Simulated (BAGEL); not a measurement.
**ROHF/6-31G(d) (density fitting with qzvpp-jkfit, spherical functions) run of GeNH3 (SMILES [N][GeH3])**

Aim: the energy change on altering one bond length of GeNH3 at ROHF/6-31G* (density fitting with qzvpp-jkfit, spherical functions), from 2 runs. 

The calculation is run with BAGEL 1.2.2.

6 further runs of the same task are left out: 6 that didn't finish.

**1. The molecule**

GeNH3 has 5 atoms, charge 0, and is taken as a triplet. SMILES: `[N][GeH3]`. The shape comes from GFN2-xTB, which is rough for such elements, and wasn't checked as a minimum.

Bond lengths: N1–Ge2 1.735 Å, Ge2–H3 1.504 Å, Ge2–H4 1.504 Å, Ge2–H5 1.504 Å. Angles: N1–Ge2–H3 111.9°, N1–Ge2–H4 111.9°, N1–Ge2–H5 111.9°, H3–Ge2–H4 106.9°, H3–Ge2–H5 106.9°, H4–Ge2–H5 106.9°.

**2. The energy at ROHF/6-31G(d) (density fitting with qzvpp-jkfit, spherical functions)**

input.json reads:

```json
{ "bagel" : [

{
  "title" : "molecule",
  "basis" : "6-31gs.json",
  "df_basis" : "qzvpp-jkfit",
  "angstrom" : true,
  "geometry" : [
    { "atom" : "N", "xyz" : [   -0.957900,    0.020900,    1.433700 ] },
    { "atom" : "Ge", "xyz" : [    0.005750,   -0.000130,   -0.008750 ] },
    { "atom" : "H", "xyz" : [   -0.726050,    0.592710,   -1.180850 ] },
    { "atom" : "H", "xyz" : [    0.400050,   -1.397520,   -0.399400 ] },
    { "atom" : "H", "xyz" : [    1.278160,    0.784040,    0.155290 ] }
  ]
},
{
  "title" : "rohf",
  "nopen" : 2
},
{
  "title" : "print",
  "file" : "orbitals.molden",
  "orbitals" : true
}

]}
```

The basis set 6-31G* is read from a file made from the Basis Set Exchange's data (not shown).

Command:

```sh
BAGEL_NUM_THREADS=1 BAGEL input.json > input.out
```

Log:

```text
* using 1 threads per process

  ===============================================================
  ===============================================================

  *** Geometry ***

  { "atom" : "N", "xyz" : [     -1.810169,      0.039495,      2.709300 ] },
  { "atom" : "Ge", "xyz" : [      0.010866,     -0.000246,     -0.016535 ] },
  { "atom" : "H", "xyz" : [     -1.372036,      1.120060,     -2.231483 ] },
  { "atom" : "H", "xyz" : [      0.755985,     -2.640930,     -0.754757 ] },
  { "atom" : "H", "xyz" : [      2.415372,      1.481621,      0.293456 ] },

  Number of auxiliary basis functions:      397

  Since a DF basis is specified, we compute 2- and 3-index integrals:
    o Being stored without compression. Storage requirement is 0.009 GB

  Number of basis functions:       52
  Number of electrons      :       42

    * METHOD: MOLECULE                             0.11

  *** Open-shell HF ***

  === Nuclear Repulsion ===
   106.9059123773

      * DIIS with orbital gradients will be used.

  === ROHF iteration (6-31gs.json) ===
      0      -2130.89483624          0.05264989           0.04
      1      -2131.02939642          0.03502332           0.04
      2      -2131.13072998          0.02051042           0.04
      3      -2131.16500614          0.00409120           0.04
      4      -2131.16834873          0.00165526           0.04
      5      -2131.16884051          0.00024362           0.04
      6      -2131.16892001          0.00005692           0.04
      7      -2131.16891636          0.00001605           0.04
      8      -2131.16891583          0.00000431           0.04
      9      -2131.16891630          0.00000117           0.04
     10      -2131.16891648          0.00000036           0.04
     11      -2131.16891644          0.00000010           0.04
     12      -2131.16891644          0.00000005           0.04
     13      -2131.16891644          0.00000004           0.04
     14      -2131.16891644          0.00000003           0.04
     15      -2131.16891644          0.00000001           0.04
    * SCF iteration converged.

    * S^2 (ROHF) is 2.0000

    * Permanent dipole moment:
           (   -0.304690,     0.006654,     0.456407) a.u.

    * METHOD: ROHF                                 0.78

    * METHOD: PRINT                                0.00

  ===============================================================
```

Run time: 1.1 s. Hardware: 1 thread of Arm Neoverse V2, shared host; peak memory 0.081 GiB.

**3. The distorted shape**

job.json reads:

```json
{ "bagel": [

{
  "title": "molecule",
  "basis": "6-31gs.json",
  "df_basis": "qzvpp-jkfit",
  "angstrom": true,
  "geometry": [
    { "atom": "N", "xyz": [      -0.591999,      -0.275521,       2.019752 ] },
    { "atom": "Ge", "xyz": [       0.371651,      -0.296551,       0.577302 ] },
    { "atom": "H", "xyz": [      -0.726050,       0.592710,      -1.180850 ] },
    { "atom": "H", "xyz": [       0.765951,      -1.693941,       0.186652 ] },
    { "atom": "H", "xyz": [       1.644061,       0.487619,       0.741342 ] }
  ]
},

{
  "title": "rohf",
  "nopen": 2
},

{
  "title": "print",
  "file": "orbitals.molden",
  "orbitals": true
}

]}
```

The basis set 6-31G* is read from a file made from the Basis Set Exchange's data (not shown).

Command:

```sh
BAGEL_NUM_THREADS=1 BAGEL job.json > job.out
```

Log:

```text
* using 1 threads per process

  ===============================================================
  ===============================================================

  *** Geometry ***

  { "atom" : "N", "xyz" : [     -1.118716,     -0.520659,      3.816778 ] },
  { "atom" : "Ge", "xyz" : [      0.702319,     -0.560400,      1.090943 ] },
  { "atom" : "H", "xyz" : [     -1.372036,      1.120060,     -2.231483 ] },
  { "atom" : "H", "xyz" : [      1.447438,     -3.201085,      0.352721 ] },
  { "atom" : "H", "xyz" : [      3.106825,      0.921466,      1.400933 ] },

  Number of auxiliary basis functions:      397

  Since a DF basis is specified, we compute 2- and 3-index integrals:
    o Being stored without compression. Storage requirement is 0.009 GB

  Number of basis functions:       52
  Number of electrons      :       42

    * METHOD: MOLECULE                             0.11

  *** Open-shell HF ***

  === Nuclear Repulsion ===
   102.7976699859

      * DIIS with orbital gradients will be used.

  === ROHF iteration (6-31gs.json) ===
      0      -2130.66689632          0.06674652           0.04
      1      -2130.55067706          0.07285784           0.04
      2      -2130.26994266          0.10195940           0.04
      3      -2131.04391329          0.00836066           0.04
      4      -2131.05243169          0.00540019           0.04
      5      -2131.06585738          0.00540819           0.04
      6      -2131.07061097          0.00538452           0.04
      7      -2131.08672639          0.00435116           0.04
      8      -2131.08123493          0.00721595           0.04
      9      -2131.09517846          0.00209353           0.04
     10      -2131.09620852          0.00052614           0.04
     11      -2131.09595064          0.00048962           0.04
     12      -2131.09602575          0.00021712           0.04
     13      -2131.09615526          0.00015626           0.04
     14      -2131.09619229          0.00007488           0.04
     15      -2131.09617012          0.00002896           0.04
     16      -2131.09617914          0.00001608           0.04
     17      -2131.09617964          0.00000818           0.04
     18      -2131.09618032          0.00000222           0.04
     19      -2131.09617959          0.00000101           0.04
     20      -2131.09617970          0.00000047           0.04
     21      -2131.09617977          0.00000023           0.04
     22      -2131.09617978          0.00000012           0.04
     23      -2131.09617976          0.00000008           0.04
     24      -2131.09617976          0.00000005           0.04
     25      -2131.09617976          0.00000002           0.04
     26      -2131.09617976          0.00000001           0.04
    * SCF iteration converged.

    * S^2 (ROHF) is 2.0000

    * Permanent dipole moment:
           (   -0.609963,     0.252938,    -0.028708) a.u.

    * METHOD: ROHF                                 1.24

    * METHOD: PRINT                                0.00

  ===============================================================
```

Wall time 1.5 s (1 thread of Arm Neoverse V2, shared host); peak memory 0.081 GiB.

**4. What came out**

Level: ROHF/6-31G* (density fitting with qzvpp-jkfit, spherical functions).

```
                                                          quantity           value
                                         first shape: total energy  -2131.16892 Eh
                                        first shape: dipole moment          1.39 D
                                                 first shape: ⟨S²⟩           2.000
                                     distorted shape: total energy  -2131.09618 Eh
                                    distorted shape: dipole moment          1.68 D
                                             distorted shape: ⟨S²⟩           2.000
energy change with the Ge2–H3 bond stretched from 1.504 to 2.255 Å        1.979 eV
```

In words: With the Ge2–H3 bond stretched from 1.504 to 2.255 Å the energy rises by 1.98 eV (191 kJ/mol). The first shape isn't relaxed at this level, so the change isn't measured from a minimum.
